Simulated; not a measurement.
# ScF2: the cost of one run

Program: an electronic-structure code. Level of theory: DFT PBE, scalar-relativistic, plane waves, PAW. These are calculated values, not measurements.

2 further runs of the same task are left out: 2 set aside as unsound or not needed.

### 1 The system as given

The structure is tetragonal, space group I4/mcm (No. 140). The conventional cell has a = 5.823 Å, b = 5.823 Å, c = 4.847 Å, α = 90.00°, β = 90.00°, γ = 90.00°. Sc (site symmetry 422) is surrounded by 2 Sc at 2.42 Å and 8 F at 2.48 Å. F (site symmetry m2m) has 4 Sc at 2.48 Å as nearest neighbours.

Structure file:

```cif
data_structure
_symmetry_space_group_name_H-M 'P 1'
_symmetry_Int_Tables_number 1
_cell_length_a 4.7778
_cell_length_b 4.7778
_cell_length_c 4.7778
_cell_angle_alpha 104.910
_cell_angle_beta 104.910
_cell_angle_gamma 119.038
_cell_volume 82.17
loop_
_atom_site_label
_atom_site_type_symbol
_atom_site_fract_x
_atom_site_fract_y
_atom_site_fract_z
_atom_site_occupancy
Sc1 Sc 0.25000 0.25000 0.00000 1
Sc2 Sc 0.75000 0.75000 0.00000 1
F1 F 0.66700 0.16700 0.83400 1
F2 F 0.16700 0.33300 0.50000 1
F3 F 0.33300 0.83300 0.16600 1
F4 F 0.83300 0.66700 0.50000 1
```

This is candidate A: Cr2B type (I4/mcm, No. 140).

(A quick probe on a coarse mesh, which set the mesh and smearing, is not shown.)

### 3 Coarse relaxation (candidate A)

input.yaml reads:

```yaml
crystal:
  lattice:
    - [-2.9114901644, 2.9114901644, 2.423527782]
    - [2.9114901644, -2.9114901644, 2.423527782]
    - [2.9114901644, 2.9114901644, -2.423527782]
  atoms:
    - { symbol: Sc, position: [0.25, 0.25, 0.0] }
    - { symbol: Sc, position: [0.75, 0.75, 0.0] }
    - { symbol: F, position: [0.667, 0.167, 0.834] }
    - { symbol: F, position: [0.167, 0.333, 0.5] }
    - { symbol: F, position: [0.333, 0.833, 0.166] }
    - { symbol: F, position: [0.833, 0.667, 0.5] }
basis:
  ecutwfc: 420
kpoints:
  mp_grid: { grid: [6, 6, 6] }
hamiltonian:
  xc: pbe
scf:
  occupations: { method: gaussian, width: 0.1 }
  lower_state_search: "off"
output:
  forces: true
  stress: true
  eigenvalues: true
relax:
  adjacent_minimum: "off"
  f_tol: 0.04
  max_steps: 70
  cell: { stress_tol: 0.4 }
```

The run is started by

```console
$ dft run input.yaml --threads 1 --pin off --max-ram 2560MiB --backend cpu --events-out ev --progress --plain --runs-dir out
```

**Question.** How long does this run take on 1 thread of Arm Neoverse V1, shared host, and how much memory does it need?

About 76 s, with a peak of 0.38 GiB.
